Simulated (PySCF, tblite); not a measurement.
# C6H7B: geometry, infrared bands and NMR shifts

Wanted: the infrared bands and NMR shifts of C6H7B (`Bc1ccccc1`), by calculation.

Computed with tblite 0.8.0 and PySCF 2.14.0, with density-fitted response routines of our own, on a single molecule in the gas phase. Atoms count from 0, in the outputs and in this text.

### 1 The starting structure

14 atoms, charge 0, multiplicity 1; geometry from: force field or distance geometry start.

Bonds of the start (Å): B0–C1 1.58, C1–C2 1.38, C2–C3 1.41, C3–C4 1.41, C4–C5 1.39, C5–C6 1.40, C6–C1 1.40, B0–H7 1.18, B0–H8 1.18, C2–H9 1.08, C3–H10 1.07, C4–H11 1.09, C5–H12 1.09, C6–H13 1.09.

### 2 Optimising the geometry with GFN2-xTB

Job settings and geometry (Å):

```
{"job": {"kind": "relax", "xc": "GFN2-xTB", "basis": "xTB"}, "charge": 0, "multiplicity": 1}
B      2.436800    -0.014900     0.064700
C      0.855800     0.000100     0.012400
C      0.186300     1.046400    -0.599700
C     -1.222000     1.062200    -0.649100
C     -1.942800     0.007600    -0.048100
C     -1.270000    -1.043600     0.565500
C      0.133900    -1.048800     0.604400
H      3.050800     0.872700    -0.422300
H      3.012700    -0.901100     0.592100
H      0.716700     1.866600    -1.056700
H     -1.749300     1.867100    -1.124900
H     -3.027300     0.011400    -0.083900
H     -1.829100    -1.850500     1.030800
H      0.647000    -1.875600     1.092700
```

Started as:

```console
> OMP_NUM_THREADS=1 python probes_run.py task.json out
```

One launch serves the whole session: the jobs run in the order shown.

Log:

```text
step      E/eV     max force
  0    -479.22821    1.838
  1    -479.28709    0.896
  2    -479.30438    0.269
  3    -479.31332    0.254
  4    -479.31704    0.174
  5    -479.31773    0.051
  6    -479.31792    0.040
  7    -479.31809    0.036
  8    -479.31826    0.031
  9    -479.31837    0.024
 10    -479.31843    0.018
 11    -479.31847    0.018
 12    -479.31849    0.015
 13    -479.31851    0.010
```

Step by step:

| step | energy from step 0 (eV) | largest force (eV/Å) |
| --- | --- | --- |
| 0 | 0.0000 | 1.8380 |
| 1 | -0.0589 | 0.8959 |
| 2 | -0.0762 | 0.2689 |
| 3 | -0.0851 | 0.2536 |
| 4 | -0.0888 | 0.1744 |
| 5 | -0.0895 | 0.0510 |
| 6 | -0.0897 | 0.0404 |
| 7 | -0.0899 | 0.0362 |
| 8 | -0.0901 | 0.0312 |
| 9 | -0.0902 | 0.0240 |
| 10 | -0.0902 | 0.0185 |
| 11 | -0.0903 | 0.0179 |
| 12 | -0.0903 | 0.0150 |
| 13 | -0.0903 | 0.0100 |

Close pairs (by a distance rule), those that changed most:

| bond | before (Å) | after (Å) | change (Å) |
| --- | --- | --- | --- |
| B0–C1 | 1.582 | 1.544 | -0.037 |
| C2–C3 | 1.409 | 1.382 | -0.028 |
| C3–C4 | 1.412 | 1.386 | -0.026 |
| C5–C6 | 1.404 | 1.382 | -0.023 |
| C1–C2 | 1.385 | 1.403 | +0.018 |
| B0–H7 | 1.184 | 1.170 | -0.014 |
| B0–H8 | 1.181 | 1.170 | -0.012 |
| C6–H13 | 1.089 | 1.081 | -0.008 |

The next job starts from the end point, and lists it.

### 3 Harmonic vibrations with GFN2-xTB

Job settings and geometry (Å):

```
{"job": {"kind": "ir", "xc": "GFN2-xTB", "basis": "xTB"}, "charge": 0, "multiplicity": 1}
B      2.423422    -0.011860     0.065308
C      0.879579    -0.004619     0.021150
C      0.166174     1.033989    -0.595090
C     -1.214915     1.043676    -0.635049
C     -1.932090     0.009294    -0.054491
C     -1.257428    -1.031678     0.563873
C      0.123766    -1.036169     0.597329
H      3.028859     0.863579    -0.419471
H      2.990625    -0.892818     0.585046
H      0.715604     1.846601    -1.048727
H     -1.738024     1.857189    -1.118001
H     -3.012463     0.015021    -0.083400
H     -1.813618    -1.838918     1.019316
H      0.639830    -1.853758     1.080039
```

Log:

```text
mode    cm-1     km/mol
  1     160.5      0.05
  2     182.4      0.02
  3     298.1      0.03
  4     363.5      0.01
  5     414.3      0.16
  6     505.5      2.97
  7     589.4      0.00
  8     665.0      0.45
  9     725.5     51.87
 10     796.6      5.02
 11     825.7    136.93
 12     829.2     12.58
 13     876.8      0.00
 14     910.9      0.96
 15     931.8      0.01
 16     935.8      0.00
 17     982.4      0.00
 18    1085.3      0.34
 19    1122.4      0.43
 20    1156.8      0.25
 21    1182.8      0.02
 22    1206.5      2.48
 23    1248.9    150.05
 24    1284.1      0.29
 25    1313.1      1.62
 26    1418.5      3.07
 27    1465.5     22.34
 28    1565.2      2.11
 29    1592.8     34.75
 30    2637.9    158.06
 31    2669.3    134.92
 32    3064.2      2.83
 33    3067.1      5.41
 34    3075.7     47.68
 35    3079.9    116.75
 36    3085.7     28.53
```

Which atoms move in the most intense modes:

| cm⁻¹ | km/mol | atoms |
| --- | --- | --- |
| 726 | 51.9 | H11 18 %, H12 18 %, H10 18 %, H13 11 % |
| 826 | 136.9 | H7 30 %, H8 30 %, B0 26 % |
| 1249 | 150.1 | B0 26 %, C1 25 %, H8 15 %, H7 15 % |
| 1593 | 34.8 | C5 21 %, C3 21 %, C6 21 %, C2 21 % |
| 2638 | 158.1 | H7 48 %, H8 48 % |
| 2669 | 134.9 | H8 44 %, H7 44 %, B0 11 % |
| 3076 | 47.7 | H11 33 %, H9 33 %, H13 26 % |
| 3080 | 116.8 | H13 32 %, H9 30 %, H10 17 %, H12 12 % |

### 4 NMR shieldings: PBE0/pcSseg-1

Settings changed since step 3:

```diff
@@ -1,2 +1,2 @@
-{"job": {"kind": "ir", "xc": "GFN2-xTB", "basis": "xTB"}, "charge": 0, "multiplicity": 1}
+{"job": {"kind": "nmr", "xc": "PBE0", "basis": "pcSseg-1"}, "charge": 0, "multiplicity": 1}
 B      2.423422    -0.011860     0.065308
```

Method: GIAO PBE0/pcSseg-1 NMR shielding, non-relativistic, gas phase.

Log:

```text
coarse grid: 11944 points
cycle   1  E = -257.2567195816  dE =  1.039e+00  |g| = 3.112e-01  |ddm| = 3.563e+00
cycle   2  E = -257.2600596766  dE = -3.340e-03  |g| = 3.127e-01  |ddm| = 8.306e-01
cycle   3  E = -257.2864356172  dE = -2.638e-02  |g| = 5.673e-02  |ddm| = 3.813e-01
cycle   4  E = -257.2869969428  dE = -5.613e-04  |g| = 3.245e-02  |ddm| = 7.481e-02
cycle   5  E = -257.2872668277  dE = -2.699e-04  |g| = 8.827e-03  |ddm| = 3.891e-02
cycle   6  E = -257.2872914226  dE = -2.459e-05  |g| = 1.152e-03  |ddm| = 1.082e-02
cycle   7  E = -257.2872917948  dE = -3.722e-07  |g| = 2.430e-04  |ddm| = 1.289e-03
final grid: 116064 points
cycle   8  E = -257.3274394727  dE = -3.123e-05  |g| = 6.425e-03  |ddm| = 3.936e-02
cycle   9  E = -257.3274387631  dE =  7.096e-07  |g| = 6.813e-03  |ddm| = 1.490e-02
cycle  10  E = -257.3274512251  dE = -1.246e-05  |g| = 6.263e-04  |ddm| = 7.437e-03
cycle  11  E = -257.3274513269  dE = -1.018e-07  |g| = 1.644e-04  |ddm| = 6.647e-04
cycle  12  E = -257.3274513322  dE = -5.314e-09  |g| = 8.081e-05  |ddm| = 1.903e-04
cycle  13  E = -257.3274513340  dE = -1.822e-09  |g| = 1.873e-05  |ddm| = 1.038e-04
cycle  14  E = -257.3274513341  dE = -1.052e-10  |g| = 6.273e-06  |ddm| = 2.428e-05
converged SCF energy = -257.3274513341

GIAO shielding tensors (ppm)
atom      isotropic    diamagn.    paramagn.     s11        s22        s33       span
  0 B       24.881     192.296    -167.415    -24.165    -18.164    116.971    141.136
  1 C       38.435     252.500    -214.065    -47.412    -39.669    202.385    249.797
  2 C       36.797     252.846    -216.048    -70.060     15.141    165.312    235.372
  3 C       53.729     253.659    -199.930    -57.705     41.797    177.095    234.800
  4 C       45.574     254.193    -208.618    -68.729     26.706    178.746    247.475
  5 C       53.758     253.653    -199.895    -57.657     41.810    177.121    234.779
  6 C       36.758     252.860    -216.102    -70.104     15.117    165.262    235.366
  7 H       24.293      29.867      -5.574     18.815     26.327     27.735      8.920
  8 H       24.295      29.870      -5.575     18.814     26.327     27.744      8.929
  9 H       23.355      32.154      -8.800     20.137     22.959     26.968      6.831
 10 H       23.896      30.521      -6.626     20.600     24.025     27.062      6.462
 11 H       23.770      30.114      -6.344     20.751     23.518     27.039      6.288
 12 H       23.898      30.527      -6.629     20.602     24.028     27.065      6.463
 13 H       23.356      32.166      -8.810     20.139     22.957     26.972      6.832
```

Wall time 31 s (1 thread of Arm Neoverse N1, shared host); peak memory 0.72 GiB.

The references, computed at this level on geometries of the same kind, shield at (ppm): ¹H TMS 31.72, ¹³C TMS 186.9, ¹¹B BF3·OEt2 100.1. Their shielding less the atom's gives the shift. The references are single molecules in the gas phase. Atoms listed in one row are averaged.

| atoms | environment | σ (ppm) | δ (ppm) | δ scaled to CDCl3 |
| --- | --- | --- | --- | --- |
| C2, C6 | aromatic CH | 36.8 | 150.1 | 144.6 |
| C1 | substituted aromatic carbon | 38.4 | 148.5 | 143.0 |
| C4 | aromatic CH | 45.6 | 141.4 | 136.0 |
| C3, C5 | aromatic CH | 53.7 | 133.2 | 128.1 |
| H9, H13 | hydrogen on an aromatic CH | 23.36 | 8.36 | 7.99 |
| H11 | hydrogen on an aromatic CH | 23.77 | 7.95 | 7.60 |
| H10, H12 | hydrogen on an aromatic CH | 23.90 | 7.82 | 7.48 |
| H7, H8 | hydrogen on a boron bonded to C | 24.29 | 7.42 | – |
| B0 | boron bonded to C, 2 H | 24.9 | 75.2 | – |

The scaled column applies a straight-line fit of computed shieldings to shifts measured in CDCl3 (root-mean-square error 0.16 ppm for H, 1.9 ppm for C).

The run also stored atomic charges by several schemes (e):

| atoms | Mulliken | IAO | Hirshfeld | ESP fit |
| --- | --- | --- | --- | --- |
| B0 | 0.25 | 0.01 | 0.13 | 0.19 |
| C1 | -0.29 | -0.14 | -0.08 | 0.10 |
| C2, C6 | -0.08 | -0.11 | -0.03 | -0.22 |
| C3, C5 | -0.06 | -0.16 | -0.05 | -0.08 |
| C4 | -0.08 | -0.12 | -0.03 | -0.16 |

Mayer bond orders: B0–C1 1.04, C1–C2 1.37, C2–C3 1.45, C3–C4 1.41, C4–C5 1.41, C5–C6 1.45, C6–C1 1.37.

Ring of atoms C1, C2, C3, C4, C5, C6: NICS(0) -7.4, NICS(1) -11.1, NICS(1)zz -28.3 ppm (means of both faces).

### 5 Outcome

```
                                                               quantity                           value
                              strongest single infrared mode (GFN2-xTB)           2638 cm⁻¹, 158 km/mol
                                           zero-point energy (GFN2-xTB)                   67.6 kcal/mol
¹³C shifts against TMS (PBE0/pcSseg-1, means over atoms taken as alike)  150.1, 148.5, 141.4, 133.2 ppm
 ¹H shifts against TMS (PBE0/pcSseg-1, means over atoms taken as alike)      8.36, 7.95, 7.82, 7.42 ppm
                            ¹¹B shifts against BF3·OEt2 (PBE0/pcSseg-1)                        75.2 ppm
```

What this shows: Relaxing lowered the energy by 0.090 eV in 13 steps; the close pair that moved most is B0–C1, from 1.582 to 1.544 Å. No mode is imaginary among the 36: a minimum at this level. The strongest single mode, at 2638 cm⁻¹, moves mainly H7 and H8. GFN2-xTB is a fitted tight-binding method: band positions and strengths are rough. Its intensities can rank the bands wrongly. NICS(1)zz of -28 ppm above the planar ring from C1 marks a diatropic (aromatic) ring current.
